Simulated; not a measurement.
# TiSi4Mo: one candidate of a structure search, part 2 of 2

The task: take a trial cell of TiSi4Mo to zero force and stress.

DFT PBE, scalar-relativistic, plane waves, PAW. The steps go on from the part before.

### 4 Spin check on a coarse mesh

The input, input.yaml:

```yaml
crystal:
  lattice:
    - [2.27982863, -4.0143013294, 0.0]
    - [2.27982863, 4.0143013294, 0.0]
    - [0.0, 0.0, 4.5493546202]
  atoms:
    - { symbol: Ti, position: [0.0, 0.0, 0.0], spin: 1.0 }
    - { symbol: Si, position: [0.3291463337, 0.6708536663, 0.0] }
    - { symbol: Si, position: [0.8345787373, 0.1654212627, 0.5] }
    - { symbol: Si, position: [0.6708536663, 0.3291463337, 0.0] }
    - { symbol: Si, position: [0.1654212627, 0.8345787373, 0.5] }
    - { symbol: Mo, position: [0.5, 0.5, 0.5], spin: 1.0 }
basis:
  ecutwfc: 420
kpoints:
  mp_grid: { grid: [4, 4, 4] }
hamiltonian:
  xc: pbe
scf:
  occupations: { method: gaussian, width: 0.1 }
  lower_state_search: "off"
output:
  forces: true
  stress: true
  eigenvalues: true
  populations: true
magnetization:
  spin_polarized: true
```

Run with:

```sh
$ dft run input.yaml --threads 1 --pin off --max-ram 2560MiB --backend cpu --events-out ev --progress --plain --runs-dir out
```

What it wrote, cut to the lines that bear on the results:

```text
[...]
SCF converged after 16 iterations
Magnetization: 0.0000 μB (21.0000 up, 21.0000 down)
Absolute magnetization: 0.0000 μB (∫|ρ↑−ρ↓|, with the PAW one-centre terms)
Spin contamination: 0.0000 ħ² per cell (⟨S²⟩ above its minimum at these occupations)
[...]
        0.000000       0.000000      -0.021597
  P = ⅓ Tr σ = -0.0164 GPa (-0.164 kbar)
--- Band table (eV; the first three rows and the last of 42) ---
[...]
--- Löwdin populations: 6 sites ---
  site symbol       q [e]    m [muB]
     0     Ti     11.5919     0.0000
     1     Si      4.0057    -0.0000
     2     Si      3.9890    -0.0000
     3     Si      4.0057    -0.0000
     4     Si      3.9890    -0.0000
     5     Mo     13.9849    -0.0000
  spilling = 0.010326 (of n_electrons = 42.000000)
```

It took 16 s on 1 thread of Intel Xeon Platinum 8375C at 2.90GHz (Ice Lake), shared host; peak memory 0.48 GiB.

By site:

```csv
atom,Löwdin electrons
Ti1,11.59
Si2,4.01
Si3,3.99
Si4,4.01
Si5,3.99
Mo6,13.98
```

The Löwdin counts miss 0.43 of the 42 electrons, which the atomic orbitals do not span, so they are no charges.

The same cell is solved with trial moments on Mo and Ti. The largest site moment that stays is 0.00 μB and the cell's total 0.00 μB. The workflow keeps spin only above 0.25 μB on a site, so the next run goes without spin.

### 5 Full relaxation

The end of the coarse run is made exact in the group found at a tolerance of 0.06 Å and reduced to its primitive cell.

The input, input.yaml:

```yaml
crystal:
  lattice:
    - [2.27982863, -4.0143013294, 0.0]
    - [2.27982863, 4.0143013294, 0.0]
    - [0.0, 0.0, 4.5493546202]
  atoms:
    - { symbol: Ti, position: [0.0, 0.0, 0.0] }
    - { symbol: Si, position: [0.3291463337, 0.6708536663, 0.0] }
    - { symbol: Si, position: [0.8345787373, 0.1654212627, 0.5] }
    - { symbol: Si, position: [0.6708536663, 0.3291463337, 0.0] }
    - { symbol: Si, position: [0.1654212627, 0.8345787373, 0.5] }
    - { symbol: Mo, position: [0.5, 0.5, 0.5] }
basis:
  ecutwfc: 420
kpoints:
  mp_grid: { grid: [10, 10, 8] }
hamiltonian:
  xc: pbe
scf:
  occupations: { method: gaussian, width: 0.1 }
output:
  forces: true
  stress: true
  eigenvalues: true
  write_density: true
  write_potential: true
  elf: true
  volumetric_format: npy
relax:
  adjacent_minimum: "off"
  f_tol: 0.01
  max_steps: 80
  cell: { stress_tol: 0.05 }
```

Run with:

```sh
$ dft run input.yaml --threads 1 --pin off --max-ram 2560MiB --backend cpu --events-out ev --progress --plain --runs-dir out
```

What it wrote:

```text
Warning: RAYON_NUM_THREADS=1 ignored (pool sized by the plan → 1); use --threads N
[... 10 set-up lines as earlier in the session ...]
Crystal: 6 atoms, lattice volume = 83.271 Å³
Basis set: ecut = 420 eV, 1629 PW (Γ), exchange–correlation on 64×64×64 points (8 copies of the dense FFT grid, shifted against one another)
Bands: 27, of which v1, the nominal top of the filled ones, is band 21 counted from 1 (20 counted from 0)
[... 1 set-up line as earlier in the session ...]
Space group: Cmmm (ITA 65), of the structure as read, at distance tolerance 4.4e-5 Å
k-points: 155 of 800
[... 10 set-up lines as earlier in the session ...]
SCF iter   1: F=—  HF=-10001.582459 eV  |F-HF|=—  |Δ(HF+E_count)|=         —  Δρ=6.89e-3  dr2=4.47e-2  ethr=1.77e-3  ⟨swp⟩=6.4  Hψ=19109  notcnv=0  defer=3
preconditioner: auto → Kerker (q_TF=auto, 2.434 Å⁻¹)  [metal: Δε(μ)=0.017 eV  Ē_g=6.591 eV  σ=0.100 eV  W_gap=0.10  n_scr=20 (ndim 8)  ℏωp=20.7 eV  f_vac=0.000  D(μ)=2.24/eV (n_scr^D=20)]
SCF iter   2: F=—  HF=-10001.577821 eV  |F-HF|=—  |Δ(HF+E_count)|=   4.64e-3  Δρ=3.51e-3  dr2=1.06e-2  ethr=1.06e-4  ⟨swp⟩=1.0  Hψ=5428  notcnv=0  defer=7
SCF iter   3: F=—  HF=-10001.576386 eV  |F-HF|=—  |Δ(HF+E_count)|=   1.44e-3  Δρ=5.33e-4  dr2=2.15e-4  ethr=2.51e-5  ⟨swp⟩=2.0  Hψ=5181  notcnv=0  defer=7
SCF iter   4: F=—  HF=-10001.576364 eV  |F-HF|=—  |Δ(HF+E_count)|=   2.17e-5  Δρ=7.49e-5  dr2=3.57e-6  ethr=5.11e-7  ⟨swp⟩=2.1  Hψ=5722  notcnv=0  defer=7
SCF iter   5: F=—  HF=-10001.576345 eV  |F-HF|=—  |Δ(HF+E_count)|=   1.98e-5  Δρ=1.53e-5  dr2=1.82e-7  ethr=8.50e-9  ⟨swp⟩=2.2  Hψ=6153  notcnv=0  defer=7
SCF iter   6: F=-10001.576345 eV  HF=-10001.576345 eV  |F-HF|=1.55e-9  |Δ(HF+E_count)|=  8.84e-10  Δρ=2.82e-6  dr2=5.95e-9  ethr=2.38e-10  ⟨swp⟩=11.6  Hψ=27184  notcnv=0
SCF 1 converged in 6 iterations: F = -10001.576345 eV  dr2 = 5.95e-9
relax step   1: F+E_penalty+E_count = -10001.57634461 eV  Δ(F+E_penalty+E_count) = +0.000e0 eV  max|allowed force component| = 9.147e-2 eV/Å  Δτ_max = 0.0000 Å  P = +0.090 GPa  Ω = 83.271 Å³  (6 SCF iters, dr2 threshold 1.00e-7 eV, accepted)
Crystal: 6 atoms, lattice volume = 83.319 Å³
Basis set: ecut = 420 eV, 1637 PW (Γ), exchange–correlation on 64×64×64 points (8 copies of the dense FFT grid, shifted against one another)
[... 2 set-up lines as earlier in the session ...]
iter 1 solved again at ethr=1.12e-6 eV; its pass at ethr=3.10e-3 eV (dr2=4.72e-4 eV) is discarded
SCF iter   1: F=—  HF=-10001.578091 eV  |F-HF|=—  |Δ(HF+E_count)|=         —  Δρ=6.70e-4  dr2=5.66e-4  ethr=1.12e-6  ⟨swp⟩=2.0  Hψ=20890  notcnv=0
preconditioner: auto → Kerker (q_TF=auto, 2.434 Å⁻¹)  [metal: Δε(μ)=0.022 eV  Ē_g=6.559 eV  σ=0.100 eV  W_gap=0.13  n_scr=20 (ndim 8)  ℏωp=20.7 eV  f_vac=0.000  D(μ)=2.24/eV (n_scr^D=20)]
SCF iter   2: F=—  HF=-10001.577969 eV  |F-HF|=—  |Δ(HF+E_count)|=   1.22e-4  Δρ=3.64e-4  dr2=1.71e-4  ethr=1.12e-6  ⟨swp⟩=1.0  Hψ=4186  notcnv=0
SCF iter   3: F=—  HF=-10001.577919 eV  |F-HF|=—  |Δ(HF+E_count)|=   4.98e-5  Δρ=5.77e-5  dr2=4.67e-6  ethr=4.07e-7  ⟨swp⟩=2.5  Hψ=6126  notcnv=0
iter 4 did not close the SCF: its close was put off for the readings that it lacked (scf_convergence_deferred on its scf_iter line)
SCF iter   4: F=-10001.577918 eV  HF=-10001.577918 eV  |F-HF|=4.19e-8  |Δ(HF+E_count)|=   1.19e-6  Δρ=1.18e-5  dr2=8.86e-8  ethr=1.11e-8  ⟨swp⟩=2.0  Hψ=5785  notcnv=0
iter 5 did not close the SCF: its close was put off for the readings that it lacked (scf_convergence_deferred on its scf_iter line)
SCF iter   5: F=-10001.577918 eV  HF=-10001.577918 eV  |F-HF|=2.16e-9  |Δ(HF+E_count)|=   7.92e-9  Δρ=3.08e-6  dr2=5.87e-9  ethr=2.11e-10  ⟨swp⟩=2.1  Hψ=6440  notcnv=0
SCF iter   6: F=-10001.577918 eV  HF=-10001.577918 eV  |F-HF|=1.11e-10  |Δ(HF+E_count)|=  1.47e-10  Δρ=4.81e-7  dr2=2.12e-10  ethr=1.40e-11  ⟨swp⟩=4.3  Hψ=22110  notcnv=0
the search or the solves at the SCF's close seem to have found levels that the self-consistency loop had missed (the run counts 1). By its estimate they hold under 1e-12 electrons; where the run keeps them, the occupations were computed again with them
SCF 2 converged in 6 iterations: F = -10001.577918 eV  dr2 = 2.12e-10
relax step   2: F+E_penalty+E_count = -10001.57791789 eV  Δ(F+E_penalty+E_count) = -1.573e-3 eV  max|allowed force component| = 3.933e-2 eV/Å  Δτ_max = 0.0055 Å  P = +0.033 GPa  Ω = 83.319 Å³  energy of the carried Pulay correction = -1.010e-5 eV  (6 SCF iters, dr2 threshold 6.00e-7 eV, accepted)
Crystal: 6 atoms, lattice volume = 83.344 Å³
iter 1 solved again at ethr=1.84e-7 eV; its pass at ethr=3.10e-3 eV (dr2=7.71e-5 eV) is discarded
SCF iter   1: F=—  HF=-10001.578105 eV  |F-HF|=—  |Δ(HF+E_count)|=         —  Δρ=2.18e-4  dr2=7.77e-5  ethr=1.84e-7  ⟨swp⟩=2.0  Hψ=18506  notcnv=0
preconditioner: auto → Kerker (q_TF=auto, 2.434 Å⁻¹)  [metal: Δε(μ)=0.018 eV  Ē_g=6.558 eV  σ=0.100 eV  W_gap=0.10  n_scr=20 (ndim 8)  ℏωp=20.7 eV  f_vac=0.000  D(μ)=2.26/eV (n_scr^D=20)]
SCF iter   2: F=—  HF=-10001.578070 eV  |F-HF|=—  |Δ(HF+E_count)|=   3.48e-5  Δρ=1.21e-4  dr2=2.57e-5  ethr=1.84e-7  ⟨swp⟩=1.0  Hψ=4185  notcnv=0
SCF iter   3: F=—  HF=-10001.578063 eV  |F-HF|=—  |Δ(HF+E_count)|=   6.39e-6  Δρ=1.73e-5  dr2=3.74e-7  ethr=6.12e-8  ⟨swp⟩=2.0  Hψ=5733  notcnv=0
iter 4 did not close the SCF: its close was put off for the readings that it lacked (scf_convergence_deferred on its scf_iter line)
SCF iter   4: F=-10001.578063 eV  HF=-10001.578063 eV  |F-HF|=1.77e-9  |Δ(HF+E_count)|=   6.61e-8  Δρ=4.14e-6  dr2=9.52e-9  ethr=8.90e-10  ⟨swp⟩=2.1  Hψ=6144  notcnv=0
iter 5 did not close the SCF: its close was put off for the readings that it lacked (scf_convergence_deferred on its scf_iter line)
SCF iter   5: F=-10001.578063 eV  HF=-10001.578063 eV  |F-HF|=3.37e-10  |Δ(HF+E_count)|=  7.64e-11  Δρ=9.00e-7  dr2=6.00e-10  ethr=2.27e-11  ⟨swp⟩=2.7  Hψ=6745  notcnv=0
SCF iter   6: F=-10001.578063 eV  HF=-10001.578063 eV  |F-HF|=0.00e0  |Δ(HF+E_count)|=  5.28e-11  Δρ=1.44e-7  dr2=1.15e-11  ethr=1.43e-12  ⟨swp⟩=4.1  Hψ=19143  notcnv=0
SCF 3 converged in 6 iterations: F = -10001.578063 eV  dr2 = 1.15e-11
relax step   3: F+E_penalty+E_count = -10001.57806329 eV  Δ(F+E_penalty+E_count) = -1.454e-4 eV  max|allowed force component| = 5.106e-3 eV/Å  Δτ_max = 0.0032 Å  P = +0.002 GPa  Ω = 83.344 Å³  energy of the carried Pulay correction = -1.530e-5 eV  (6 SCF iters, accepted)
[... 1 set-up line as earlier in the session ...]
iter 1 solved again at ethr=9.45e-8 eV; its pass at ethr=3.10e-3 eV (dr2=3.97e-5 eV) is discarded
SCF iter   1: F=—  HF=-10001.578099 eV  |F-HF|=—  |Δ(HF+E_count)|=         —  Δρ=3.94e-5  dr2=3.03e-8  ethr=9.45e-8  ⟨swp⟩=3.0  Hψ=29687  notcnv=0
preconditioner: auto → Kerker (q_TF=auto, 2.434 Å⁻¹)  [metal: Δε(μ)=0.019 eV  Ē_g=6.559 eV  σ=0.100 eV  W_gap=0.11  n_scr=20 (ndim 8)  ℏωp=20.7 eV  f_vac=0.000  D(μ)=2.26/eV (n_scr^D=20)]
SCF iter   2: F=—  HF=-10001.578081 eV  |F-HF|=—  |Δ(HF+E_count)|=   1.80e-5  Δρ=1.99e-5  dr2=7.69e-9  ethr=7.21e-11  ⟨swp⟩=2.0  Hψ=7176  notcnv=0
SCF iter   3: F=—  HF=-10001.578081 eV  |F-HF|=—  |Δ(HF+E_count)|=   6.49e-7  Δρ=2.10e-6  dr2=4.48e-10  ethr=1.83e-11  ⟨swp⟩=1.4  Hψ=4370  notcnv=0
iter 4 did not close the SCF: its close was put off for the readings that it lacked (scf_convergence_deferred on its scf_iter line)
SCF iter   4: F=-10001.578081 eV  HF=-10001.578081 eV  |F-HF|=1.82e-11  |Δ(HF+E_count)|=   6.57e-9  Δρ=2.28e-7  dr2=3.82e-11  ethr=1.07e-12  ⟨swp⟩=2.2  Hψ=5510  notcnv=0
iter 5 did not close the SCF: its close was put off for the readings that it lacked (scf_convergence_deferred on its scf_iter line)
SCF iter   5: F=-10001.578081 eV  HF=-10001.578081 eV  |F-HF|=1.82e-12  |Δ(HF+E_count)|=  3.64e-12  Δρ=8.90e-8  dr2=5.29e-12  ethr=1.00e-12  ⟨swp⟩=1.0  Hψ=4185  notcnv=0
iter 6 did not close the SCF: its close was put off for the readings that it lacked (scf_convergence_deferred on its scf_iter line)
SCF iter   6: F=-10001.578081 eV  HF=-10001.578081 eV  |F-HF|=1.82e-12  |Δ(HF+E_count)|=    0.00e0  Δρ=1.41e-8  dr2=1.30e-13  ethr=1.00e-12  ⟨swp⟩=1.0  Hψ=4185  notcnv=0
iter 7 did not close the SCF: its close was put off for the readings that it lacked (scf_convergence_deferred on its scf_iter line)
SCF iter   7: F=-10001.578081 eV  HF=-10001.578081 eV  |F-HF|=0.00e0  |Δ(HF+E_count)|=  1.82e-12  Δρ=3.25e-9  dr2=1.07e-14  ethr=1.00e-12  ⟨swp⟩=1.0  Hψ=4185  notcnv=0
SCF iter   8: F=-10001.578081 eV  HF=-10001.578081 eV  |F-HF|=1.82e-12  |Δ(HF+E_count)|=  1.82e-12  Δρ=1.46e-9  dr2=1.57e-15  ethr=1.00e-12  ⟨swp⟩=2.2  Hψ=12175  notcnv=0
SCF 4 converged in 8 iterations: F = -10001.578081 eV  dr2 = 1.57e-15
relax step   4: F+E_penalty+E_count = -10001.57808121 eV  Δ(F+E_penalty+E_count) = -1.792e-5 eV  max|allowed force component| = 5.110e-3 eV/Å  Δτ_max = 0.0000 Å  P = +0.002 GPa  Ω = 83.344 Å³  stress off target by 2.45e-2 GPa  SCF on the basis re-selected at this cell (its energy is not comparable with the rows above)  (8 SCF iters)
basis re-selected at this cell: Δ(F+E_penalty+E_count) = -1.792e-5 eV, ΔP = +0.000 GPa vs the last step (what re-selecting the basis moved, of the pressure what is left beyond the Pulay correction that the steps carried, after the strain that the cell walked since its last selection, with what the two solves' SCF thresholds leave and, on support functions, any second-order correction that the steps lacked; it is no measure of the basis error at this ecutwfc). This SCF's stress stands 2.45e-2 GPa from its target on what of the cell is left free (relax.cell.stress_tol is 5.00e-2 GPa) and its largest allowed force component is 5.11e-3 eV/Å (relax.f_tol is 1.00e-2 eV/Å): within both
SCF converged after 8 iterations
Free energy (F): -10001.578081 eV
Harris-Foulkes:  -10001.578081 eV  (|F-HF|=1.82e-12)
Internal energy: -10001.566793 eV  (E = F + TS)
E sigma→0 (E₀):  -10001.572437 eV
Entropy (-TS):   -0.011289 eV (-1.881 meV/atom)
Fermi energy:    13.705057 eV
--- Per-component energies (eV) ---
  E_band       = -167.379201
  E_kinetic    = 887.788141
  E_local      = -2184.139800  (includes V_loc(G=0)·N_el)
  E_nonlocal   = 250.619827
  E_hartree    = 875.434599
  E_xc         = -509.049934
  E_vxc        = -548.012411  (∫ρ·V_xc dr)
  E_paw        = -6299.490529  (= ΣΔE_a)
  E_vpaw       = -324.504362  (= ΣTr[D̂ρ^β])
  E_aug_tail   = 0.000204  (compensation charges beyond the density's cutoff)
  E_ewald      = -3022.729301
  E_smearing   = -0.011289  (= −TS)
  E_closure    = 0.000000  (closes the sum)
  Σ components = -10001.578081   (vs F -10001.578081, Δ=0.00e0)
--- Forces (eV/Å), atoms counted from 1 ---
  atom   1  Ti     0.00000000     0.00000000     0.00000000
  atom   2  Si     0.00000000    -0.00511047     0.00000000
  atom   3  Si     0.00000000    -0.00246165     0.00000000
  atom   4  Si     0.00000000     0.00511047     0.00000000
  atom   5  Si     0.00000000     0.00246165     0.00000000
  atom   6  Mo     0.00000000     0.00000000     0.00000000
  max |Σ_I F_I| component: 4.34e-19 eV/Å
--- Stress (GPa, compression-positive) ---
       -0.024492       0.000000       0.000000
        0.000000       0.018496       0.000000
        0.000000       0.000000       0.012599
  P = ⅓ Tr σ = 0.0022 GPa (0.022 kbar)
--- Band table (eV; the first three rows and the last of 155) ---
  k-point 0: bands = ["-46.7550", "-42.3171", "-20.9121", "-20.8850", "-20.8819", "-18.6578", "-18.6450", "-18.6377", "1.1423", "5.8122", "8.0557", "8.4998", "8.7183", "8.9415", "10.3550", "10.5677", "11.4173", "12.1176", "12.2883", "12.7054", "12.9823", "15.2777", "16.8632", "16.9251", "17.0235", "17.2162", "17.3393"]
  k-point 1: bands = ["-46.7550", "-42.3171", "-20.9120", "-20.8856", "-20.8815", "-18.6577", "-18.6455", "-18.6391", "1.2586", "5.4985", "8.1479", "8.4974", "8.7158", "8.9568", "10.3100", "10.9059", "11.6858", "11.9632", "12.0671", "12.6803", "12.9837", "14.8627", "16.8500", "16.8623", "16.9581", "17.1666", "17.3429"]
  k-point 2: bands = ["-46.7549", "-42.3170", "-20.9117", "-20.8872", "-20.8806", "-18.6575", "-18.6467", "-18.6425", "1.6022", "4.7181", "8.4198", "8.5770", "8.9953", "9.0232", "9.9347", "11.2282", "11.7783", "11.9570", "12.0404", "12.6493", "12.9773", "13.9124", "16.5464", "16.7187", "17.2126", "17.3572", "17.3932"]
  k-point 154: bands = ["-46.7546", "-42.3168", "-20.9199", "-20.8886", "-20.8811", "-18.6648", "-18.6499", "-18.6466", "4.0590", "4.2757", "5.7337", "6.2492", "9.5593", "9.6232", "9.9529", "9.9832", "12.1974", "12.3483", "13.2772", "13.7407", "13.7468", "14.4970", "14.5380", "15.5702", "15.6989", "16.4465", "16.6819"]
--- Relaxed structure (3 steps of the walk, 3 accepted, 1 SCFs on fresh bases) ---
  F+E_penalty+E_count = -10001.57808121 eV   max|allowed force component| = 5.110e-3 eV/Å   (the final SCF, on the basis selected at the relaxed cell)
  cell:  # Å, volume = 83.3439 Å³
    - [2.2868842782747176, -4.010877981702423, 0.0]
    - [2.2868842782747176, 4.010877981702423, 0.0]
    - [0.0, 0.0, 4.543184846180009]
  atoms:
    - { symbol: Ti, position: [1.1253537493405268e-21, -1.1253537493405181e-21, 0.0] }
    - { symbol: Si, position: [0.3302316939410129, 0.6697683060589871, 0.0] }
    - { symbol: Si, position: [0.8346695410534806, 0.16533045894651938, 0.4999999999999999] }
    - { symbol: Si, position: [0.6697683060589871, 0.3302316939410129, 0.0] }
    - { symbol: Si, position: [0.16533045894651938, 0.8346695410534806, 0.4999999999999999] }
    - { symbol: Mo, position: [0.5, 0.5, 0.4999999999999999] }
```

Wall time 1.9 min (1 thread of Intel Xeon Platinum 8375C at 2.90GHz (Ice Lake), shared host); peak memory 0.65 GiB.

Relaxation path:

| step | energy from step 1 (eV/cell) | largest force component (eV/Å) | pressure (GPa) | volume (Å³) |
| --- | --- | --- | --- | --- |
| 1 | 0.0000 | 0.0915 | 0.09 | 83.27 |
| 2 | -0.0016 | 0.0393 | 0.03 | 83.32 |
| 3 | -0.0017 | 0.0051 | 0.00 | 83.34 |
| 4 | -0.0017 | 0.0051 | 0.00 | 83.34 |

Step 1 is the start. Step 4 repeats the geometry before it on a plane-wave basis chosen anew for that cell, so its energy need not be comparable with the rows above.

Lengths and angles in the start's conventional setting:

|  | before | after | change |
| --- | --- | --- | --- |
| a (Å) | 4.560 | 4.574 | +0.3 % |
| b (Å) | 8.029 | 8.022 | -0.1 % |
| c (Å) | 4.549 | 4.543 | -0.1 % |
| volume (Å³/atom) | 13.88 | 13.89 | +0.1 % |
| shortest distance (Å) | 2.610 | 2.624 | +0.5 % |
| space group (0.01 Å) | Cmmm | Cmmm | same |

Forces and stress were held to the start's 8 operations: a distortion of lower symmetry was not tested.

Axes a, b and c in the maps are those of this run's conventional cell (a, b, c = 4.574, 8.022, 4.543 Å).

Density in a lattice plane of the grid's cell (edges 8.02 and 4.54 Å, at 0.000 of the third edge), which holds Ti and Si and Mo.

Values in e/Å³, 6 rows by 12 columns:
```
 1.46  0.42  0.28  0.37  0.40  0.39  0.28  0.39  0.40  0.37  0.28  0.42
 0.25  0.37  0.41  0.37  0.30  0.67  2.07  0.67  0.30  0.37  0.41  0.37
 0.31  0.34  0.05  0.41  0.37  3.08  6.32  3.08  0.37  0.41  0.05  0.34
 0.25  0.37  0.41  0.37  0.30  0.67  2.07  0.67  0.30  0.37  0.41  0.37
 1.46  0.42  0.28  0.37  0.40  0.39  0.28  0.39  0.40  0.37  0.28  0.42
10.21  2.70  0.31  0.39  0.05  0.35  0.29  0.35  0.05  0.39  0.31  2.70
```
Columns run along the first of these edges and rows up along the second, over one cell in 12 and 6 even steps from the bottom left corner. Atoms in the plane (fractional): Ti at (0.00, 0.00), Si at (0.67, 0.00), Si at (0.17, 0.50), Si at (0.33, 0.00), Si at (0.83, 0.50), Mo at (0.50, 0.50).

ELF in the same plane.

Ten even steps from '0' (0.00) to '9' (0.76):
```
585269843577677534896258
642368888996469988886324
125898888753235788889852
468988875336763357888986
677434895379897359843477
665374895388388359847356
677434895379897359843477
468988875336763357888986
125898888753235788889852
642368888996469988886324
585269843577677534896258
047269747357575374796274
```
Columns run along the first of these edges and rows up along the second, over one cell in 24 and 12 even steps from the bottom left corner. Atoms in the plane (fractional): Ti at (0.00, 0.00), Si at (0.67, 0.00), Si at (0.17, 0.50), Si at (0.33, 0.00), Si at (0.83, 0.50), Mo at (0.50, 0.50).

Both are smooth fields of the valence electrons: close to the nuclei they are not physical.

The highest ELF values outside the cores: 0.78 on the Si–Ti line, 0.9 Å from Si; 0.78 on the Si–Mo line, 1.0 Å from Si; 0.72 on the Si–Si line, 1.0 Å from Si.

### 6 A run with other settings

The input, input.yaml:

```yaml
crystal:
  lattice:
    - [1.21016656, -2.12246438, 0.0]
    - [1.21016656, 2.12246438, 0.0]
    - [0.0, 0.0, 2.40414893]
  atoms:
    - { symbol: Ti, position: [0.0, 0.0, 0.0] }
    - { symbol: Si, position: [0.3302316939, 0.6697683061, 0.0] }
    - { symbol: Si, position: [0.8346695411, 0.1653304589, 0.5] }
    - { symbol: Si, position: [0.6697683061, 0.3302316939, 0.0] }
    - { symbol: Si, position: [0.1653304589, 0.8346695411, 0.5] }
    - { symbol: Mo, position: [0.5, 0.5, 0.5] }
basis:
  ecutwfc: 420
kpoints:
  mp_grid: { grid: [10, 10, 8] }
hamiltonian:
  xc: pbe
scf:
  occupations: { method: gaussian, width: 0.1 }
  max_iter: 75
output:
  forces: true
  eigenvalues: true
  stress: true
```

Run with:

```sh
$ dft run input.yaml --threads 1 --pin off --max-ram 2560MiB --backend cpu --events-out ev --progress --plain --runs-dir out
```

What it wrote, cut to the lines that bear on the results:

```text
Warning: RAYON_NUM_THREADS=1 ignored (pool sized by the plan → 1); use --threads N
[...]
[... 5 set-up lines as earlier in the session ...]
[...]
Crystal: 6 atoms, lattice volume = 12.350 Å³
[...]
  atom   3  Si     0.00000000    -6.09043019    -0.00000000
  atom   4  Si     0.00000000    -6.05308605    -0.00000000
  atom   5  Si     0.00000000     6.09043019     0.00000000
  atom   6  Mo    -0.00000000    -0.00000000     0.00000000
[...]
--- Stress (GPa, compression-positive) ---
    10195.273989      -0.000000       0.000000
       -0.000000   11249.529477       0.000000
        0.000000       0.000000   10261.884610
  P = ⅓ Tr σ = 10568.8960 GPa (105688.960 kbar)
--- Band table (eV; the first three rows and the last of 155) ---
[... band rows left out ...]
[...]
```

Run time: 26 s. Hardware: 1 thread of Intel Xeon Platinum 8375C at 2.90GHz (Ice Lake), shared host; peak memory 0.41 GiB.

### 7 A look at that input

This run ends as converged. It gives a pressure of 10569 GPa and a largest force of 6.1 eV/Å, far from the sound run.

A unit slip has squeezed all distances to about half. The shortest distance in the input is 1.39 Å, between atoms 2 (Si) and 4 (Si).

The cure: give the lengths in the unit that the input reads.

```csv
run,ending,energy change,pressure (GPa),gap (eV),force (eV/Å),cycles,time
step 5,converged,0,0.0,0.00,0.01,-,1.9 min
altered,converged,+85.33 eV/atom,10568.9,0.00,6.09,11,26 s
```

Changing the structure moves the energy by +85.33 eV/atom, and the pressure goes from 0.0 to 10568.9 GPa and the largest force goes from 0.01 to 6.09 eV/Å.

### 8 Results

This closing draws on all 2 parts. Changes of volume or cell count from the first structure of part 1.

| quantity | value |
| --- | --- |
| symmetry at the end (tolerance 0.05 Å) | space group Cmmm (No. 65) |
| conventional cell | a = 4.574 Å, b = 8.022 Å, c = 4.543 Å, α = 90.00°, β = 90.00°, γ = 90.00° |
| volume | 13.89 Å³/atom |
| energy over the elements | -0.44 eV/atom |
| gap on the mesh | none (metal) |

In words: The space group Cmmm (No. 65) is kept, and the volume per atom shrinks by 10.4 % from the first guess. A negative formation energy is needed for stability but isn't enough; other structures and compounds were not set against it here. No finished test with a distortion of lower symmetry is shown, so the end may be a saddle point. Other magnetic orders were not searched.
